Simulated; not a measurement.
# V3Sb4: one candidate of a structure search, part 3 of 4

Where does this trial cell of V3Sb4 go when cell and atoms are let free?

DFT PBE, scalar-relativistic, plane waves, PAW. The steps go on from the part before.

### 4 Full relaxation

The end of the coarse run is made exact in the group found at a tolerance of 0.06 Å and reduced to its primitive cell.

input.yaml reads:

```yaml
crystal:
  lattice:
    - [0.0, 5.6837923509, 5.6837923509]
    - [5.6837923509, 0.0, 5.6837923509]
    - [5.6837923509, 5.6837923509, 0.0]
  atoms:
    - { symbol: V, position: [0.5, 0.5, 0.5], spin: 1.64 }
    - { symbol: V, position: [0.75, 0.75, 0.75], spin: 1.64 }
    - { symbol: V, position: [0.125, 0.125, 0.125], spin: 1.64 }
    - { symbol: V, position: [0.625, 0.125, 0.125], spin: 1.64 }
    - { symbol: V, position: [0.125, 0.125, 0.625], spin: 1.64 }
    - { symbol: V, position: [0.125, 0.625, 0.125], spin: 1.64 }
    - { symbol: Sb, position: [0.8832867831, 0.8832867831, 0.8832867831] }
    - { symbol: Sb, position: [0.8998603493, 0.3667132169, 0.3667132169] }
    - { symbol: Sb, position: [0.8832867831, 0.8832867831, 0.3501396507] }
    - { symbol: Sb, position: [0.3667132169, 0.8998603493, 0.3667132169] }
    - { symbol: Sb, position: [0.3501396507, 0.8832867831, 0.8832867831] }
    - { symbol: Sb, position: [0.3667132169, 0.3667132169, 0.3667132169] }
    - { symbol: Sb, position: [0.8832867831, 0.3501396507, 0.8832867831] }
    - { symbol: Sb, position: [0.3667132169, 0.3667132169, 0.8998603493] }
basis:
  ecutwfc: 420
kpoints:
  mp_grid: { grid: [6, 6, 6] }
hamiltonian:
  xc: pbe
scf:
  occupations: { method: gaussian, width: 0.1 }
output:
  forces: true
  stress: true
  eigenvalues: true
  populations: true
magnetization:
  spin_polarized: true
relax:
  adjacent_minimum: "off"
  f_tol: 0.01
  max_steps: 80
  cell: { stress_tol: 0.05 }
```

Command:

```sh
dft run input.yaml --threads 1 --pin off --max-ram 2560MiB --backend cpu --events-out ev --progress --plain --runs-dir out
```

What it wrote:

```text
Warning: RAYON_NUM_THREADS=1 ignored (pool sized by the plan → 1); use --threads N
Engine: dft, x86_64-unknown-linux-gnu
Pseudopotentials: kind: paw
Pseudopotential: V, paw, valence charge 13, recommended cutoff 420 eV (normal), V.paw
Pseudopotential: Sb, paw, valence charge 15, recommended cutoff 420 eV (normal), Sb.paw
Functional definition: PBE
  parameter kappa = 0.804
  parameter beta = 0.06672455060314922
  exchange = pbe_x(kappa = kappa, mu = beta*pi^2/3)
  correlation = pbe_c(beta = beta)
Crystal: 14 atoms, lattice volume = 367.235 Å³
Basis set: ecut = 420 eV, 7239 PW (Γ), exchange–correlation on 108×108×108 points (8 copies of the dense FFT grid, shifted against one another)
Bands: 125, of which v1, the nominal top of the filled ones, is band 99 counted from 1 (98 counted from 0)
Symmetry: 48 space group operations
Space group: Fd-3m (ITA 227), of the structure as read, at distance tolerance 7.2e-5 Å
Magnetic group: BNS 227.128 (UNI 1630), of the structure as read, at distance tolerance 7.2e-5 Å
k-points: 16 of 216
Non-local potential: V, projectors of the file, l = 0: 3, l = 1: 2, l = 2: 3, l = 3: 1
Non-local potential: Sb, projectors of the file, l = 0: 2, l = 1: 2, l = 2: 2, l = 3: 2
PAW form: soft (Blöchl's): semilocal exchange-correlation on the pseudo side does not see the compensation charge
PAW one-centre angular grid: V, 590 points (default); XC on 64 Gauss nodes
PAW one-centre angular grid: Sb, 590 points (default); XC on 64 Gauss nodes
Initial density: superposition of atomic densities (chi_scale 0.1, normalization cell)
Starting moments: Σ|m| = 9.84 μB on 6 of 14 sites
Initial wavefunctions: pseudopotential atomic-orbital guess
Functional: x = pbe(κ = 0.804, μ = 0.2195149727645171), c = pbe(β = 0.06672455060314922)
iter 1 solved again at ethr=1.55e-3 eV; its pass at ethr=3.10e-3 eV (dr2=3.07e0 eV) is discarded
SCF iter   1: F=—  HF=-69343.097300 eV  |F-HF|=—  |Δ(HF+E_count)|=         —  Δρ=1.85e-2 (↑1.85e-2 ↓1.58e-2)  dr2=3.10e0  dr2_m=2.74e-1  M=8.273 μB ∫|m|=10.032 μB  β_m=0.30  ethr=1.55e-3  ⟨swp⟩=1.0  Hψ=19389  notcnv=0
Mixer restart at iter 1: flushing history
preconditioner: auto → Kerker (q_TF=auto, 2.461 Å⁻¹)  [metal: Δε(μ)=0.014 eV  Ē_g=5.249 eV  σ=0.100 eV  W_gap=0.08  n_scr=88 (ndim 8)  ℏωp=16.2 eV  f_vac=0.000  D(μ)=23.19/eV (n_scr^D=258)]
spin=Collinear: Kerker preconditioning applied to the charge; magnetization (m = ρ↑ − ρ↓) channel mixes plain (no charge-response kernel on spin).
SCF iter   2: F=—  HF=-69342.697094 eV  |F-HF|=—  |Δ(HF+E_count)|=   4.00e-1  Δρ=1.27e-2 (↑1.27e-2 ↓1.23e-2)  dr2=2.01e0  dr2_m=1.60e-1  M=8.443 μB ∫|m|=10.378 μB  β_m=0.54  ethr=1.55e-3  ⟨swp⟩=2.0  Hψ=4922  notcnv=0
SCF iter   3: F=—  HF=-69343.739827 eV  |F-HF|=—  |Δ(HF+E_count)|=    1.04e0  Δρ=1.04e-2 (↑1.04e-2 ↓7.79e-3)  dr2=1.73e0  dr2_m=7.95e-2  M=8.655 μB ∫|m|=10.895 μB  β_m=0.73  ethr=1.02e-3  ⟨swp⟩=2.0  Hψ=4851  notcnv=0  defer=64
SCF iter   4: F=—  HF=-69344.214747 eV  |F-HF|=—  |Δ(HF+E_count)|=   4.75e-1  Δρ=3.11e-3 (↑3.11e-3 ↓3.02e-3)  dr2=1.52e-1  dr2_m=8.26e-3  M=8.979 μB ∫|m|=11.688 μB  β_m=0.89  ethr=8.73e-4  ⟨swp⟩=3.0  Hψ=6515  notcnv=0  defer=135
SCF iter   5: F=—  HF=-69344.339903 eV  |F-HF|=—  |Δ(HF+E_count)|=         —  Δρ=4.60e-3 (↑4.60e-3 ↓3.35e-3)  dr2=1.02e-1  dr2_m=3.75e-2  M=9.010 μB ∫|m|=11.767 μB  β_m=0.89  ethr=7.67e-5  ⟨swp⟩=2.0  Hψ=5682  notcnv=0  defer=395
Mixer restart at iter 5: flushing history
SCF iter   6: F=—  HF=-69344.364155 eV  |F-HF|=—  |Δ(HF+E_count)|=   2.43e-2  Δρ=1.89e-3 (↑1.89e-3 ↓1.22e-3)  dr2=1.72e-2  dr2_m=3.76e-3  M=9.074 μB ∫|m|=11.849 μB  β_m=0.88  ethr=5.16e-5  ⟨swp⟩=2.4  Hψ=7579  notcnv=0  defer=395
SCF iter   7: F=—  HF=-69344.363753 eV  |F-HF|=—  |Δ(HF+E_count)|=   4.02e-4  Δρ=1.14e-3 (↑1.14e-3 ↓5.54e-4)  dr2=9.08e-3  dr2_m=1.34e-3  M=9.011 μB ∫|m|=11.785 μB  β_m=0.85  ethr=8.67e-6  ⟨swp⟩=2.0  Hψ=7605  notcnv=0  defer=395
SCF iter   8: F=—  HF=-69344.363258 eV  |F-HF|=—  |Δ(HF+E_count)|=   4.95e-4  Δρ=5.27e-4 (↑5.27e-4 ↓2.17e-4)  dr2=4.29e-3  dr2_m=1.17e-4  M=9.047 μB ∫|m|=11.829 μB  β_m=0.92  ethr=4.59e-6  ⟨swp⟩=2.5  Hψ=7132  notcnv=0  defer=394
SCF iter   9: F=—  HF=-69344.363913 eV  |F-HF|=—  |Δ(HF+E_count)|=   6.55e-4  Δρ=3.18e-4 (↑3.18e-4 ↓1.07e-4)  dr2=8.56e-4  dr2_m=6.09e-5  M=9.047 μB ∫|m|=11.831 μB  β_m=0.96  ethr=2.17e-6  ⟨swp⟩=2.0  Hψ=4890  notcnv=0  defer=394
SCF iter  10: F=—  HF=-69344.364077 eV  |F-HF|=—  |Δ(HF+E_count)|=   1.64e-4  Δρ=3.35e-4 (↑3.35e-4 ↓8.89e-5)  dr2=4.06e-4  dr2_m=1.01e-4  M=9.038 μB ∫|m|=11.821 μB  β_m=0.78  ethr=4.32e-7  ⟨swp⟩=2.0  Hψ=7177  notcnv=0  defer=394
SCF iter  11: F=—  HF=-69344.364106 eV  |F-HF|=—  |Δ(HF+E_count)|=   2.92e-5  Δρ=1.75e-4 (↑1.75e-4 ↓5.18e-5)  dr2=1.93e-4  dr2_m=2.19e-5  M=9.035 μB ∫|m|=11.818 μB  β_m=0.89  ethr=2.05e-7  ⟨swp⟩=2.0  Hψ=6670  notcnv=0  defer=394
SCF iter  12: F=—  HF=-69344.364149 eV  |F-HF|=—  |Δ(HF+E_count)|=   4.26e-5  Δρ=3.62e-5 (↑3.62e-5 ↓1.30e-5)  dr2=6.78e-6  dr2_m=1.31e-6  M=9.036 μB ∫|m|=11.819 μB  β_m=0.94  ethr=9.76e-8  ⟨swp⟩=2.0  Hψ=5004  notcnv=0  defer=394
SCF iter  13: F=—  HF=-69344.364148 eV  |F-HF|=—  |Δ(HF+E_count)|=   7.31e-7  Δρ=9.56e-6 (↑9.56e-6 ↓7.52e-6)  dr2=1.95e-7  dr2_m=2.17e-7  M=9.036 μB ∫|m|=11.819 μB  β_m=0.97  ethr=3.43e-9  ⟨swp⟩=2.0  Hψ=6630  notcnv=0  defer=394
SCF iter  14: F=—  HF=-69344.364148 eV  |F-HF|=—  |Δ(HF+E_count)|=   1.56e-7  Δρ=7.56e-6 (↑7.56e-6 ↓1.31e-6)  dr2=3.11e-7  dr2_m=5.35e-8  M=9.036 μB ∫|m|=11.819 μB  β_m=0.98  ethr=9.86e-11  ⟨swp⟩=2.0  Hψ=7137  notcnv=0  defer=394
SCF iter  15: F=—  HF=-69344.364148 eV  |F-HF|=—  |Δ(HF+E_count)|=   1.14e-8  Δρ=2.83e-6 (↑2.83e-6 ↓7.51e-7)  dr2=4.59e-8  dr2_m=5.61e-9  M=9.036 μB ∫|m|=11.819 μB  β_m=0.99  ethr=9.86e-11  ⟨swp⟩=2.0  Hψ=4718  notcnv=0  defer=394
SCF iter  16: F=-69344.364148 eV  HF=-69344.364148 eV  |F-HF|=8.66e-8  |Δ(HF+E_count)|=   5.59e-9  Δρ=2.93e-6 (↑2.93e-6 ↓5.90e-7)  dr2=9.43e-8  dr2_m=4.94e-9  M=9.036 μB ∫|m|=11.819 μB  ethr=2.32e-11  ⟨swp⟩=8.1  Hψ=16597  notcnv=0
SCF 1 converged in 16 iterations: F = -69344.364148 eV  dr2 = 9.43e-8
relax step   1: F+E_penalty+E_count = -69344.36414795 eV  Δ(F+E_penalty+E_count) = +0.000e0 eV  max|allowed force component| = 3.591e-3 eV/Å  Δτ_max = 0.0000 Å  P = +0.123 GPa  Ω = 367.235 Å³  (16 SCF iters, dr2 threshold 1.00e-7 eV, accepted)
[... 19 lines left out ...]
relax step   2: F+E_penalty+E_count = -69344.36387583 eV  Δ(F+E_penalty+E_count) = +2.721e-4 eV  max|allowed force component| = 3.447e-3 eV/Å  Δτ_max = 0.0009 Å  P = -0.118 GPa  Ω = 368.692 Å³  energy of the carried Pulay correction = -3.368e-4 eV  (11 SCF iters, dr2 threshold 3.79e-8 eV, accepted)
[... 14 lines left out ...]
relax step   3: F+E_penalty+E_count = -69344.36429145 eV  Δ(F+E_penalty+E_count) = -4.156e-4 eV  max|allowed force component| = 2.509e-4 eV/Å  Δτ_max = 0.0002 Å  P = -0.001 GPa  Ω = 368.007 Å³  energy of the carried Pulay correction = -1.786e-4 eV  (9 SCF iters, dr2 threshold 3.47e-8 eV, accepted)
[... 14 lines left out ...]
relax step   4: F+E_penalty+E_count = -69344.36445820 eV  Δ(F+E_penalty+E_count) = -1.667e-4 eV  max|allowed force component| = 2.276e-4 eV/Å  Δτ_max = 0.0000 Å  P = -0.001 GPa  Ω = 368.007 Å³  stress off target by 8.05e-4 GPa  SCF on the basis re-selected at this cell (its energy is not comparable with the rows above)  (8 SCF iters)
basis re-selected at this cell: Δ(F+E_penalty+E_count) = -1.667e-4 eV, ΔP = -0.000 GPa vs the last step (what re-selecting the basis moved, of the pressure what is left beyond the Pulay correction that the steps carried, after the strain that the cell walked since its last selection, with what the two solves' SCF thresholds leave and, on support functions, any second-order correction that the steps lacked; it is no measure of the basis error at this ecutwfc). This SCF's stress stands 8.05e-4 GPa from its target on what of the cell is left free (relax.cell.stress_tol is 5.00e-2 GPa) and its largest allowed force component is 2.28e-4 eV/Å (relax.f_tol is 1.00e-2 eV/Å): within both
SCF converged after 8 iterations
Magnetization: 9.0575 μB (103.5288 up, 94.4712 down)
Absolute magnetization: 11.8773 μB (∫|ρ↑−ρ↓|, with the PAW one-centre terms)
Spin contamination: 0.8024 ħ² per cell (⟨S²⟩ above its minimum at these occupations)
Per-site moments (μB) at R_I (Å): [(1.9288431016634273, 1.0837310675879235), (1.9288431016634262, 1.0837310675879221), (1.3269331011681014, 1.1353122801098725), (1.3269331011681025, 1.1353122801098725), (1.3269331011681025, 1.1353122801098725), (1.3269331011681025, 1.1353122801098725), (-0.09311669873988093, 1.0837310675879221), (-0.09311669873988127, 1.0837310675879235), (-0.09311669873988124, 1.083731067587923), (-0.0931166987398816, 1.0837310675879235), (-0.09311669873988125, 1.083731067587923), (-0.09311669873988095, 1.0837310675879235), (-0.09311669873988138, 1.083731067587923), (-0.0931166987398814, 1.0837310675879235)]
Free energy (F): -69344.364458 eV
Harris-Foulkes:  -69344.364458 eV  (|F-HF|=2.91e-11)
Internal energy: -69344.262151 eV  (E = F + TS)
E sigma→0 (E₀):  -69344.313305 eV
Entropy (-TS):   -0.102307 eV (-7.308 meV/atom)
Fermi energy:    9.377290 eV
--- Per-component energies (eV) ---
  E_band       = -2778.490339
  E_kinetic    = 3660.927933
  E_local      = -21855.462662  (includes V_loc(G=0)·N_el)
  E_nonlocal   = 2654.481291
  E_hartree    = 9842.594158
  E_xc         = -1877.877855
  E_vxc        = -1745.860382  (∫ρ·V_xc dr)
  E_paw        = -43301.430265  (= ΣΔE_a)
  E_vpaw       = -5177.766561  (= ΣTr[D̂ρ^β])
  E_aug_tail   = 0.001586  (compensation charges beyond the density's cutoff)
  E_ewald      = -18467.496338
  E_smearing   = -0.102307  (= −TS)
  E_closure    = 0.000000  (closes the sum)
  Σ components = -69344.364458   (vs F -69344.364458, Δ=0.00e0)
--- Forces (eV/Å), atoms counted from 1 ---
  atom   1  V     -0.00000000     0.00000000     0.00000000
  atom   2  V      0.00000000    -0.00000000    -0.00000000
  atom   3  V      0.00000000    -0.00000000    -0.00000000
  atom   4  V      0.00000000    -0.00000000     0.00000000
  atom   5  V      0.00000000     0.00000000     0.00000000
  atom   6  V      0.00000000    -0.00000000     0.00000000
  atom   7  Sb     0.00022756     0.00022756     0.00022756
  atom   8  Sb    -0.00022756     0.00022756     0.00022756
  atom   9  Sb    -0.00022756    -0.00022756     0.00022756
  atom  10  Sb     0.00022756    -0.00022756     0.00022756
  atom  11  Sb     0.00022756    -0.00022756    -0.00022756
  atom  12  Sb    -0.00022756    -0.00022756    -0.00022756
  atom  13  Sb    -0.00022756     0.00022756    -0.00022756
  atom  14  Sb     0.00022756     0.00022756    -0.00022756
  max |Σ_I F_I| component: 3.20e-17 eV/Å
--- Stress (GPa, compression-positive) ---
       -0.000805      -0.000000       0.000000
        0.000000      -0.000805      -0.000000
        0.000000      -0.000000      -0.000805
  P = ⅓ Tr σ = -0.0008 GPa (-0.008 kbar)
--- Band table (eV; the first three rows and the last of 32) ---
  k-point 0 ↑: bands = ["-55.4270", "-55.4266", "-55.4266", "-55.4266", "-55.3883", "-55.3882", "-29.2988", "-29.2920", "-29.2920", "-29.2920", "-29.2869", "-29.2869", "-29.2851", "-29.2851", "-29.2851", "-29.2838", "-29.2838", "-29.2838", "-29.2778", "-29.2778", "-29.2778", "-29.2776", "-29.2776", "-29.2776", "-18.9159", "-18.9159", "-18.9159", "-18.9159", "-18.9159", "-18.9113", "-18.9113", "-18.9113", "-18.9076", "-18.9076", "-18.9076", "-18.9062", "-18.9062", "-18.9062", "-18.9028", "-18.9028", "-18.8877", "-18.8869", "-18.8869", "-18.8824", "-18.8824", "-18.8824", "-18.8819", "-18.8819", "-18.8801", "-18.8793", "-18.8793", "-18.8793", "-18.8688", "-18.8688", "-18.8688", "-18.8676", "-18.8676", "-18.8676", "-18.8674", "-18.8674", "-18.8674", "-18.8654", "-18.8654", "-18.8654", "-1.1703", "0.5053", "0.7954", "0.7954", "0.7954", "1.0198", "1.0198", "1.0198", "4.5102", "5.0903", "5.0903", "5.0903", "5.3984", "5.8906", "5.8906", "7.4645", "7.4645", "7.5004", "7.5004", "7.5004", "7.8969", "7.8969", "7.8969", "7.9769", "7.9769", "7.9769", "8.4387", "8.4387", "8.5848", "8.8628", "8.8628", "8.8628", "9.0178", "9.0178", "9.1414", "9.1414", "9.1414", "9.2181", "9.2181", "9.3258", "9.3258", "9.3258", "9.4829", "9.4829", "9.4829", "9.5130", "9.5130", "9.5130", "9.5968", "9.5968", "9.5968", "12.1510", "12.1510", "12.1510", "12.8808", "12.8808", "12.8808", "13.0205", "13.0205", "13.0205", "13.4608"]
[... 3 lines left out ...]
--- Relaxed structure (3 steps of the walk, 3 accepted, 1 SCFs on fresh bases) ---
  F+E_penalty+E_count = -69344.36445820 eV   max|allowed force component| = 2.276e-4 eV/Å   (the final SCF, on the basis selected at the relaxed cell)
  cell:  # Å, volume = 368.0074 Å³
    - [7.643058049343383e-35, 5.68777206119195, 5.68777206119195]
    - [5.68777206119195, 1.2101508578127024e-34, 5.68777206119195]
    - [5.68777206119195, 5.68777206119195, -5.732293537007539e-35]
  atoms:
    - { symbol: V, position: [0.5, 0.5, 0.5] }
    - { symbol: V, position: [0.75, 0.75, 0.75] }
    - { symbol: V, position: [0.125, 0.125, 0.125] }
    - { symbol: V, position: [0.625, 0.125, 0.125] }
    - { symbol: V, position: [0.125, 0.125, 0.625] }
    - { symbol: V, position: [0.125, 0.625, 0.125] }
    - { symbol: Sb, position: [0.8833413242919979, 0.8833413242919979, 0.8833413242919979] }
    - { symbol: Sb, position: [0.9000239728759938, 0.3666586757080021, 0.36665867570800204] }
    - { symbol: Sb, position: [0.8833413242919979, 0.8833413242919979, 0.34997602712400644] }
    - { symbol: Sb, position: [0.3666586757080021, 0.9000239728759938, 0.36665867570800204] }
    - { symbol: Sb, position: [0.34997602712400644, 0.8833413242919979, 0.8833413242919979] }
    - { symbol: Sb, position: [0.3666586757080021, 0.3666586757080021, 0.3666586757080021] }
    - { symbol: Sb, position: [0.8833413242919979, 0.34997602712400644, 0.8833413242919979] }
    - { symbol: Sb, position: [0.3666586757080021, 0.3666586757080021, 0.9000239728759938] }
--- Löwdin populations: 14 sites ---
  site symbol       q [e]    m [muB]
     0      V     12.4266     2.3790
     1      V     12.4266     2.3790
     2      V     12.4915     1.5959
     3      V     12.4915     1.5959
     4      V     12.4915     1.5959
     5      V     12.4915     1.5959
     6     Sb     15.3030    -0.2789
     7     Sb     15.3030    -0.2789
     8     Sb     15.3030    -0.2789
     9     Sb     15.3030    -0.2789
    10     Sb     15.3030    -0.2789
    11     Sb     15.3030    -0.2789
    12     Sb     15.3030    -0.2789
    13     Sb     15.3030    -0.2789
  spilling = 0.003824 (of n_electrons = 198.000000)
```

It took 4.5 min on 1 thread of Intel Xeon 6975P-C (Granite Rapids), shared host; peak memory 1.5 GiB.

Relaxation path:

```csv
step,energy from step 1 (eV/cell),largest force component (eV/Å),pressure (GPa),volume (Å³)
1,0.0000,0.0036,0.12,367.24
2,0.0003,0.0034,-0.12,368.69
3,-0.0001,0.0003,0.00,368.01
4,-0.0003,0.0002,0.00,368.01
```

Step 1 is the start. Step 4 repeats the geometry before it on a plane-wave basis chosen anew for that cell, so its energy need not be comparable with the rows above.

|  | before | after | change |
| --- | --- | --- | --- |
| a (Å) | 8.038 | 8.044 | +0.1 % |
| b (Å) | 8.038 | 8.044 | +0.1 % |
| c (Å) | 8.038 | 8.044 | +0.1 % |
| volume (Å³/atom) | 26.23 | 26.29 | +0.2 % |
| shortest distance (Å) | 2.624 | 2.627 | +0.1 % |
| space group (0.01 Å) | Fd-3m | Fd-3m | same |

The run keeps the 48 symmetry operations of the start, so it could not have lowered the symmetry.

Per atom:

| atom | moment in the atom's sphere (μB) | Löwdin electrons |
| --- | --- | --- |
| V1 | 1.93 | 12.43 |
| V2 | 1.93 | 12.43 |
| V3 | 1.33 | 12.49 |
| V4 | 1.33 | 12.49 |
| V5 | 1.33 | 12.49 |
| V6 | 1.33 | 12.49 |
| Sb7 | -0.09 | 15.30 |
| Sb8 | -0.09 | 15.30 |
| Sb9 | -0.09 | 15.30 |
| Sb10 | -0.09 | 15.30 |
| Sb11 | -0.09 | 15.30 |
| Sb12 | -0.09 | 15.30 |
| Sb13 | -0.09 | 15.30 |
| Sb14 | -0.09 | 15.30 |

The Löwdin counts miss 0.76 of the 198 electrons, which the atomic orbitals do not span, so they are no charges.

[end of part 3 of 4]
